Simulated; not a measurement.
# Zr2GaTeSe: a trial structure relaxed, part 2 of 2

The task: take a trial cell of Zr2GaTeSe to zero force and stress.

DFT PBE, scalar-relativistic, plane waves, PAW.

## 4. Spin check on a coarse mesh

Contents of input.yaml:

```yaml
crystal:
  lattice:
    - [5.0982794054, 0.0, 0.0]
    - [-2.5491397027, 4.4152394807, 0.0]
    - [0.0, 0.0, 5.7588804164]
  atoms:
    - { symbol: Zr, position: [0.6666666667, 0.3333333333, 0.5], spin: 1.0 }
    - { symbol: Zr, position: [0.0, 0.0, 0.5], spin: 1.0 }
    - { symbol: Ga, position: [0.0, 0.0, 0.0] }
    - { symbol: Te, position: [0.6666666667, 0.3333333333, 0.0] }
    - { symbol: Se, position: [0.3333333333, 0.6666666667, 0.5] }
basis:
  ecutwfc: 420
kpoints:
  mp_grid: { grid: [6, 6, 4] }
hamiltonian:
  xc: pbe
scf:
  occupations: { method: gaussian, width: 0.1 }
  lower_state_search: "off"
output:
  forces: true
  stress: true
  eigenvalues: true
  populations: true
magnetization:
  spin_polarized: true
```

Run with:

```
> dft run input.yaml --threads 1 --pin off --max-ram 2560MiB --backend cpu --events-out ev --progress --plain --runs-dir out
```

Log, shortened:

```text
[...]
SCF converged after 20 iterations
Magnetization: -0.0000 μB (34.5000 up, 34.5000 down)
Absolute magnetization: 0.0000 μB (∫|ρ↑−ρ↓|, with the PAW one-centre terms)
Spin contamination: 0.0000 ħ² per cell (⟨S²⟩ above its minimum at these occupations)
Per-site moments (μB) at R_I (Å): [(-4.158740554204206e-6, 1.1877690858825), (2.3364211460460893e-7, 1.1877690858825), (5.91740796697203e-7, 1.1877690858825), (-1.0383520322925366e-7, 1.1877690858825), (4.961285054532027e-7, 1.2141908571880204)]
Free energy (F): -24600.242388 eV
[...]
E sigma→0 (E₀):  -24600.230241 eV
Entropy (-TS):   -0.024295 eV (-4.859 meV/atom)
Fermi energy:    10.264668 eV
[...]
--- Forces (eV/Å), atoms counted from 1 ---
  atom   1  Zr     0.00000000     0.00000000     0.00000000
  atom   2  Zr     0.00000000     0.00000000     0.00000000
  atom   3  Ga     0.00000000     0.00000000     0.00000000
  atom   4  Te     0.00000000    -0.00000000     0.00000000
  atom   5  Se    -0.00000000    -0.00000000     0.00000000
[...]
--- Stress (GPa, compression-positive) ---
       -0.048692      -0.000000       0.000000
        0.000000      -0.048692       0.000000
        0.000000       0.000000       0.052156
  P = ⅓ Tr σ = -0.0151 GPa (-0.151 kbar)
--- Band table (eV; the first three rows and the last of 42) ---
[...]
--- Löwdin populations: 5 sites ---
  site symbol       q [e]    m [muB]
     0     Zr     11.7512    -0.0000
     1     Zr     11.6279     0.0000
     2     Ga     13.4559     0.0000
     3     Te     15.7503    -0.0000
     4     Se     16.1855     0.0000
  spilling = 0.003323 (of n_electrons = 69.000000)
```

Run time: 1.7 min. Hardware: 1 thread of Arm Neoverse N1, shared host; peak memory 0.49 GiB.

Per atom:

```tsv
atom	Löwdin electrons
Zr1	11.75
Zr2	11.63
Ga3	13.46
Te4	15.75
Se5	16.19
```

The Löwdin counts miss 0.23 of the 69 electrons, which the atomic orbitals do not span, so they are no charges.

The same cell is solved with trial moments on Zr. The largest site moment that stays is 0.00 μB and the cell's total 0.00 μB. The workflow keeps spin only above 0.25 μB on a site, so the next run goes without spin.

## 5. Relaxation on the finer mesh

The end of the coarse run is made exact in the group found at a tolerance of 0.06 Å and reduced to its primitive cell.

Contents of input.yaml:

```yaml
crystal:
  lattice:
    - [5.0982794054, 0.0, 0.0]
    - [-2.5491397027, 4.4152394807, 0.0]
    - [0.0, 0.0, 5.7588804164]
  atoms:
    - { symbol: Zr, position: [0.6666666667, 0.3333333333, 0.5] }
    - { symbol: Zr, position: [0.0, 0.0, 0.5] }
    - { symbol: Ga, position: [0.0, 0.0, 0.0] }
    - { symbol: Te, position: [0.6666666667, 0.3333333333, 0.0] }
    - { symbol: Se, position: [0.3333333333, 0.6666666667, 0.5] }
basis:
  ecutwfc: 420
kpoints:
  mp_grid: { grid: [12, 12, 8] }
hamiltonian:
  xc: pbe
scf:
  occupations: { method: gaussian, width: 0.1 }
output:
  forces: true
  stress: true
  eigenvalues: true
relax:
  adjacent_minimum: "off"
  f_tol: 0.01
  max_steps: 80
  cell: { stress_tol: 0.05 }
```

Run with:

```
> dft run input.yaml --threads 1 --pin off --max-ram 2560MiB --backend cpu --events-out ev --progress --plain --runs-dir out
```

Log, shortened:

```text
Warning: RAYON_NUM_THREADS=1 ignored (pool sized by the plan → 1); use --threads N
[...]
[... 6 set-up lines as earlier in the session ...]
[...]
Crystal: 5 atoms, lattice volume = 129.633 Å³
Basis set: ecut = 420 eV, 2581 PW (Γ), exchange–correlation on 72×72×80 points (8 copies of the dense FFT grid, shifted against one another)
Bands: 42, of which v1, the nominal top of the filled ones, is band 35 counted from 1 (34 counted from 0)
[... 1 set-up line as earlier in the session ...]
[...]
       -0.004280       0.000000      -0.000000
        0.000000      -0.004280       0.000000
        0.000000       0.000000      -0.010985
  P = ⅓ Tr σ = -0.0065 GPa (-0.065 kbar)
--- Band table (eV; the first three rows and the last of 95) ---
[...]
--- Relaxed structure (3 steps of the walk, 3 accepted, 1 SCFs on fresh bases) ---
  F+E_penalty+E_count = -24600.22859783 eV   max|allowed force component| = 2.697e-16 eV/Å   (the final SCF, on the basis selected at the relaxed cell)
  cell:  # Å, volume = 129.9876 Å³
    - [5.108782452154643, -2.586808042132498e-34, 0.0]
    - [-2.5543912260773216, 4.4243353859740795, 0.0]
    - [0.0, 0.0, 5.750906989142062]
  atoms:
    - { symbol: Zr, position: [0.6666666666666666, 0.3333333333333333, 0.49999999999999994] }
    - { symbol: Zr, position: [-2.3684757860264052e-17, -1.4802973661453342e-17, 0.49999999999999994] }
    - { symbol: Ga, position: [-2.3684757860264052e-17, -1.4802973661453342e-17, 0.0] }
    - { symbol: Te, position: [0.6666666666666666, 0.3333333333333333, 0.0] }
    - { symbol: Se, position: [0.3333333333333333, 0.6666666666666667, 0.49999999999999994] }
```

Run time: 6.6 min. Hardware: 1 thread of Arm Neoverse N1, shared host; peak memory 0.67 GiB.

Relaxation path:

```
step  E - E(step 1) (eV/cell)  largest force component (eV/Å)  pressure (GPa)  volume (Å³)
   1                   0.0000                          0.0000            0.12       129.63
   2                  -0.0005                          0.0000           -0.02       130.04
   3                  -0.0005                          0.0000           -0.01       129.99
   4                  -0.0006                          0.0000           -0.01       129.99
```

Step 1 is the start. Step 4 repeats the geometry before it on a plane-wave basis chosen anew for that cell, so its energy need not be comparable with the rows above.

|  | before | after | change |
| --- | --- | --- | --- |
| a (Å) | 5.098 | 5.109 | +0.2 % |
| b (Å) | 5.098 | 5.109 | +0.2 % |
| c (Å) | 5.759 | 5.751 | -0.1 % |
| volume (Å³/atom) | 25.93 | 26.00 | +0.3 % |
| shortest distance (Å) | 2.879 | 2.875 | -0.1 % |
| space group (0.01 Å) | P-6m2 | P-6m2 | same |

The run keeps the 12 symmetry operations of the start, so it could not have lowered the symmetry.

## 6. Outcome

This closing draws on all 2 parts. Changes of volume or cell count from the first structure of part 1.

| quantity | value |
| --- | --- |
| symmetry at the end (tolerance 0.05 Å) | space group P-6m2 (No. 187) |
| conventional cell | a = 5.109 Å, b = 5.109 Å, c = 5.751 Å, α = 90.00°, β = 90.00°, γ = 120.00° |
| volume | 26.00 Å³/atom |
| energy over the elements | -0.10 eV/atom |
| gap on the mesh | none (metal) |

**Reading.** The space group P-6m2 (No. 187) is kept, and the volume per atom grows by 79.7 % from the first guess. A negative formation energy is needed for stability but isn't enough; other structures and compounds were not set against it here. No finished test with a distortion of lower symmetry is shown, so the end may be a saddle point. Spin-orbit coupling is left out for Te. A spin-polarised run here lost its starting moments, which speaks against magnetism, though one start doesn't rule it out. Other magnetic orders were not searched.
